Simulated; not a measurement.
# Al2GaNH6: geometry optimisation

The task: find the minimum of Al2GaNH6 nearest to the start.

Method: RKS BHLYP-D4/def2-SVP; program: unnamed code.

## 1. Starting geometry


Atoms are counted from 1 here; the program's logs count them from 0.

Bond lengths: N1–Al2 1.786 Å, N1–H5 1.024 Å, N1–H6 1.024 Å, Al2–Al3 2.515 Å, Al2–Ga4 2.516 Å, Al3–Ga4 2.682 Å, Al3–H7 1.771 Å, Al3–H8 1.608 Å, Al3–H9 1.772 Å, Ga4–H7 1.854 Å, Ga4–H9 1.855 Å, Ga4–H10 1.594 Å. Angles: Al2–N1–H5 124.9°, Al2–N1–H6 125.2°, H5–N1–H6 109.8°, N1–Al2–Al3 156.7°, N1–Al2–Ga4 138.9°, Al3–Al2–Ga4 64.4°, Al2–Al3–Ga4 57.8°, Al2–Al3–H7 80.2°, Al2–Al3–H8 159.6°, Al2–Al3–H9 80.0°, Ga4–Al3–H7 43.5°, Ga4–Al3–H8 142.6°, Ga4–Al3–H9 43.5°, H7–Al3–H8 114.9°, H7–Al3–H9 79.7°, H8–Al3–H9 115.1°, Al2–Ga4–Al3 57.8°, Al2–Ga4–H7 78.7° and more.

Coordinates:

```mol
Al2GaH6N
  3D, bonds by distance, orders not assigned

 10 12  0  0  0  0  0  0  0  0999 V2000
   -2.2633    0.8138   -1.2574 N   0  0
   -0.8355    0.1575   -0.4080 Al  0  0
    0.5035   -1.5234    0.8991 Al  0  0
    1.5072    0.8587    0.1858 Ga  0  0
   -3.1540    0.3227   -1.3727 H   0  0
   -2.3151    1.7350   -1.7005 H   0  0
    1.7550   -0.9361   -0.2086 H   0  0
    0.8695   -2.8832    1.6755 H   0  0
    0.9867   -0.0332    1.7271 H   0  0
    2.9459    1.4883    0.4596 H   0  0
  1  2  8  0
  1  5  8  0
  1  6  8  0
  2  3  8  0
  2  4  8  0
  3  4  8  0
  3  7  8  0
  3  8  8  0
  3  9  8  0
  4  7  8  0
  4  9  8  0
  4 10  8  0
M  END
```

## 2. Relaxation

Contents of input.yaml:

```yaml
crystal:
  periodic: [false, false, false]
  atoms:
    - { symbol: "N", position_ang: [-2.263286, 0.813825, -1.257388] }
    - { symbol: Al, position_ang: [-0.835481, 0.157493, -0.407956] }
    - { symbol: Al, position_ang: [0.503514, -1.523367, 0.899104] }
    - { symbol: Ga, position_ang: [1.507194, 0.858705, 0.185796] }
    - { symbol: H, position_ang: [-3.153961, 0.32269, -1.372695] }
    - { symbol: H, position_ang: [-2.315084, 1.734988, -1.700532] }
    - { symbol: H, position_ang: [1.755022, -0.936144, -0.208561] }
    - { symbol: H, position_ang: [0.869464, -2.883232, 1.675525] }
    - { symbol: H, position_ang: [0.986747, -0.033209, 1.727082] }
    - { symbol: H, position_ang: [2.945861, 1.488251, 0.459613] }
basis:
  gaussian: { orbitals: def2-SVP }
hamiltonian:
  xc: { name: BHLYP }
  dispersion: d4
output:
  forces: true
relax:
  f_tol: 0.003
  max_steps: 120
```

Run with:

```
dft run input.yaml --threads 1 --pin off --max-ram 2560MiB --backend cpu --events-out ev --progress --plain --runs-dir out
```

Standard output:

```text
Warning: RAYON_NUM_THREADS=1 ignored (pool sized by the plan → 1); use --threads N
The last accepted step is kept in <dir> (removed where the run ends without a failure and the disk answers)
Engine: dft, aarch64-unknown-linux-gnu
Functional definition: BHLYP
  parameter a = 0.5
  exchange = (1 - a)*b88_x + a*exact_x
  correlation = lyp_c
1169 factors; integrals over basis functions are off by at most 4.3e-4 eV
mean field evaluation 1: about -67140.9978 eV, gradient 4.8e1 eV
mean field evaluation 2: about -67138.0356 eV, gradient 5.9e1 eV
mean field evaluation 4: about -67145.9591 eV, gradient 1.2e0 eV
mean field evaluation 8: about -67145.9871 eV, gradient 3.7e-2 eV
mean field evaluation 16: about -67145.9871 eV, gradient 1.5e-5 eV
mean field -67145.98707095 eV, -2467.5695116725 hartree, gradient 1.5e-5 eV, S^2 0.000000; 0 other end points of the search recorded, 0 dependent functions left out
the calculation of the forces begins
reference -67145.98727370 eV, -2467.5695191238 hartree; 35, 35 occupied and 77, 77 virtual orbitals, 1169 factors
relax step   1: F+E_penalty+E_count = -67146.33021178 eV  Δ(F+E_penalty+E_count) = +0.000e0 eV  max|allowed force component| = 6.615e-1 eV/Å  Δτ_max = 0.0000 Å  (26 SCF iters, accepted)
these checks for a lower state are left out or cut short: starts, cluster_reference, orbital_swaps, neighbouring_geometries, increment
1169 factors; integrals over basis functions are off by at most 4.0e-4 eV
mean field -67146.01998877 eV, -2467.5707213804 hartree, gradient 9.1e-6 eV, S^2 0.000000; 0 other end points of the search recorded, 0 dependent functions left out
the calculation of the forces begins
reference -67146.02019048 eV, -2467.5707287928 hartree; 35, 35 occupied and 77, 77 virtual orbitals, 1169 factors
relax step   2: F+E_penalty+E_count = -67146.36441942 eV  Δ(F+E_penalty+E_count) = -3.421e-2 eV  max|allowed force component| = 2.225e-1 eV/Å  Δτ_max = 0.0482 Å  (30 SCF iters, accepted)
these checks for a lower state are left out or cut short: starts, cluster_reference, orbital_swaps, neighbouring_geometries, increment
1169 factors; integrals over basis functions are off by at most 4.0e-4 eV
mean field -67146.02125140 eV, -2467.5707677813 hartree, gradient 8.2e-6 eV, S^2 0.000000; 0 other end points of the search recorded, 0 dependent functions left out
the calculation of the forces begins
reference -67146.02145267 eV, -2467.5707751776 hartree; 35, 35 occupied and 77, 77 virtual orbitals, 1169 factors
relax step   3: F+E_penalty+E_count = -67146.36627798 eV  Δ(F+E_penalty+E_count) = -1.859e-3 eV  max|allowed force component| = 4.611e-2 eV/Å  Δτ_max = 0.0140 Å  (31 SCF iters, accepted)
these checks for a lower state are left out or cut short: starts, cluster_reference, orbital_swaps, neighbouring_geometries, increment
1169 factors; integrals over basis functions are off by at most 4.0e-4 eV
mean field evaluation 32: about -67146.0207 eV, gradient 4.7e-1 eV
mean field -67146.02100712 eV, -2467.5707588040 hartree, gradient 2.4e-5 eV, S^2 0.000000; 0 other end points of the search recorded, 0 dependent functions left out
the calculation of the forces begins
reference -67146.02120848 eV, -2467.5707662039 hartree; 35, 35 occupied and 77, 77 virtual orbitals, 1169 factors
relax step   4: F+E_penalty+E_count = -67146.36585630 eV  Δ(F+E_penalty+E_count) = +4.217e-4 eV  max|allowed force component| = 6.296e-2 eV/Å  Δτ_max = 0.0072 Å  (24 SCF iters, rejected (line search))
these checks for a lower state are left out or cut short: starts, cluster_reference, orbital_swaps, neighbouring_geometries, increment
1169 factors; integrals over basis functions are off by at most 4.0e-4 eV
mean field -67146.02142616 eV, -2467.5707742032 hartree, gradient 2.5e-5 eV, S^2 0.000000; 0 other end points of the search recorded, 0 dependent functions left out
the calculation of the forces begins
reference -67146.02162741 eV, -2467.5707815993 hartree; 35, 35 occupied and 77, 77 virtual orbitals, 1169 factors
relax step   5: F+E_penalty+E_count = -67146.36646608 eV  Δ(F+E_penalty+E_count) = -1.881e-4 eV  max|allowed force component| = 2.319e-2 eV/Å  Δτ_max = 0.0036 Å  (24 SCF iters, accepted)
these checks for a lower state are left out or cut short: starts, cluster_reference, orbital_swaps, neighbouring_geometries, increment
1169 factors; integrals over basis functions are off by at most 3.9e-4 eV
mean field -67146.02151380 eV, -2467.5707774241 hartree, gradient 7.6e-6 eV, S^2 0.000000; 0 other end points of the search recorded, 0 dependent functions left out
the calculation of the forces begins
reference -67146.02171505 eV, -2467.5707848199 hartree; 35, 35 occupied and 77, 77 virtual orbitals, 1169 factors
relax step   6: F+E_penalty+E_count = -67146.36656590 eV  Δ(F+E_penalty+E_count) = -9.982e-5 eV  max|allowed force component| = 6.234e-3 eV/Å  Δτ_max = 0.0082 Å  (25 SCF iters, accepted)
these checks for a lower state are left out or cut short: starts, cluster_reference, orbital_swaps, neighbouring_geometries, increment
1169 factors; integrals over basis functions are off by at most 3.9e-4 eV
mean field -67146.02154688 eV, -2467.5707786398 hartree, gradient 6.5e-5 eV, S^2 0.000000; 0 other end points of the search recorded, 0 dependent functions left out
the calculation of the forces begins
reference -67146.02174815 eV, -2467.5707860363 hartree; 35, 35 occupied and 77, 77 virtual orbitals, 1169 factors
relax step   7: F+E_penalty+E_count = -67146.36656539 eV  Δ(F+E_penalty+E_count) = +5.163e-7 eV  max|allowed force component| = 1.817e-2 eV/Å  Δτ_max = 0.0021 Å  (22 SCF iters, rejected (line search))
these checks for a lower state are left out or cut short: starts, cluster_reference, orbital_swaps, neighbouring_geometries, increment
1169 factors; integrals over basis functions are off by at most 3.9e-4 eV
mean field -67146.02154531 eV, -2467.5707785820 hartree, gradient 4.9e-5 eV, S^2 0.000000; 0 other end points of the search recorded, 0 dependent functions left out
the calculation of the forces begins
reference -67146.02174657 eV, -2467.5707859783 hartree; 35, 35 occupied and 77, 77 virtual orbitals, 1169 factors
relax step   8: F+E_penalty+E_count = -67146.36658100 eV  Δ(F+E_penalty+E_count) = -1.510e-5 eV  max|allowed force component| = 3.204e-3 eV/Å  Δτ_max = 0.0010 Å  (20 SCF iters, accepted)
these checks for a lower state are left out or cut short: starts, cluster_reference, orbital_swaps, neighbouring_geometries, increment
1169 factors; integrals over basis functions are off by at most 3.9e-4 eV
mean field -67146.02155953 eV, -2467.5707791045 hartree, gradient 1.5e-5 eV, S^2 0.000000; 0 other end points of the search recorded, 0 dependent functions left out
the calculation of the forces begins
reference -67146.02176079 eV, -2467.5707865009 hartree; 35, 35 occupied and 77, 77 virtual orbitals, 1169 factors
relax step   9: F+E_penalty+E_count = -67146.36658984 eV  Δ(F+E_penalty+E_count) = -8.832e-6 eV  max|allowed force component| = 7.032e-4 eV/Å  Δτ_max = 0.0030 Å  (24 SCF iters, accepted)
1169 factors; integrals over basis functions are off by at most 3.9e-4 eV
mean field evaluation 64: about -67146.0216 eV, gradient 1.5e-5 eV
mean field -67146.02155953 eV, -2467.5707791045 hartree, gradient 1.5e-5 eV, S^2 0.000000; 1 other end points of the search recorded, 0 dependent functions left out
the calculation of the forces begins
reference -67146.02176079 eV, -2467.5707865009 hartree; 35, 35 occupied and 77, 77 virtual orbitals, 1169 factors
Total energy: -67146.36679110 eV, -2467.5834661308 hartree
Atom 0 at    -2.247924     0.805613    -1.248168 Å, force     0.000247    -0.000039     0.000010 eV/Å
Atom 1 at    -0.840870     0.160037    -0.403976 Å, force    -0.000316    -0.000243     0.000353 eV/Å
Atom 2 at     0.510424    -1.502319     0.893801 Å, force     0.000420     0.000703    -0.000078 eV/Å
Atom 3 at     1.501159     0.849081     0.190428 Å, force     0.000048    -0.000064     0.000214 eV/Å
Atom 4 at    -3.124321     0.322217    -1.364780 Å, force     0.000088     0.000215    -0.000149 eV/Å
Atom 5 at    -2.297247     1.711757    -1.685866 Å, force    -0.000107    -0.000142    -0.000184 eV/Å
Atom 6 at     1.747081    -0.937221    -0.197292 Å, force    -0.000531    -0.000145    -0.000024 eV/Å
Atom 7 at     0.840592    -2.850298     1.647772 Å, force     0.000096     0.000122    -0.000095 eV/Å
Atom 8 at     0.996210    -0.046927     1.721624 Å, force    -0.000001    -0.000440     0.000018 eV/Å
Atom 9 at     2.914886     1.488060     0.446444 Å, force     0.000056     0.000031    -0.000066 eV/Å
Dipole moment:    -0.515042     0.220133    -0.303125 e Å
```

Run time: 65 s. Hardware: 1 thread of Arm Neoverse V2, shared host; peak memory 0.27 GiB.

Energy and force along the way:

| step | energy from step 1 (eV) | largest force component (eV/Å) |
| --- | --- | --- |
| 1 | 0.0000 | 0.6615 |
| 2 | -0.0342 | 0.2225 |
| 3 | -0.0361 | 0.0461 |
| 4 | -0.0356 | 0.0630 |
| 5 | -0.0363 | 0.0232 |
| 6 | -0.0364 | 0.0062 |
| 7 | -0.0364 | 0.0182 |
| 8 | -0.0364 | 0.0032 |
| 9 | -0.0364 | 0.0007 |

Bond lengths before and after, largest changes first:

| bond | before (Å) | after (Å) | change (Å) |
| --- | --- | --- | --- |
| Al3–Ga4 | 2.682 | 2.647 | -0.035 |
| Al3–H8 | 1.608 | 1.579 | -0.029 |
| Al3–H9 | 1.772 | 1.743 | -0.028 |
| Al3–H7 | 1.771 | 1.743 | -0.028 |
| N1–Al2 | 1.786 | 1.763 | -0.023 |
| Ga4–H10 | 1.594 | 1.572 | -0.022 |
| N1–H6 | 1.024 | 1.008 | -0.016 |
| N1–H5 | 1.024 | 1.008 | -0.016 |

## 3. Results

| quantity | value |
| --- | --- |
| energy gained | 0.0364 eV |
| root mean square move | 0.027 Å |
| dipole moment | 3.06 D |

In words: Bond lengths: N1–Al2 1.763 Å, N1–H5 1.008 Å, N1–H6 1.008 Å, Al2–Al3 2.505 Å, Al2–Ga4 2.513 Å, Al3–Ga4 2.647 Å, Al3–H7 1.743 Å, Al3–H8 1.579 Å, Al3–H9 1.743 Å, Ga4–H7 1.844 Å, Ga4–H9 1.845 Å, Ga4–H10 1.572 Å. Angles: Al2–N1–H5 125.0°, Al2–N1–H6 125.2°, H5–N1–H6 109.8°, N1–Al2–Al3 157.2°, N1–Al2–Ga4 139.2°, Al3–Al2–Ga4 63.7°, Al2–Al3–Ga4 58.3°, Al2–Al3–H7 81.0°, Al2–Al3–H8 157.9°, Al2–Al3–H9 80.9°, Ga4–Al3–H7 44.0°, Ga4–Al3–H8 143.8°, Ga4–Al3–H9 44.0°, H7–Al3–H8 115.3°, H7–Al3–H9 80.1°, H8–Al3–H9 115.3°, Al2–Ga4–Al3 58.0°, Al2–Ga4–H7 79.0° and more. No frequencies were computed here.
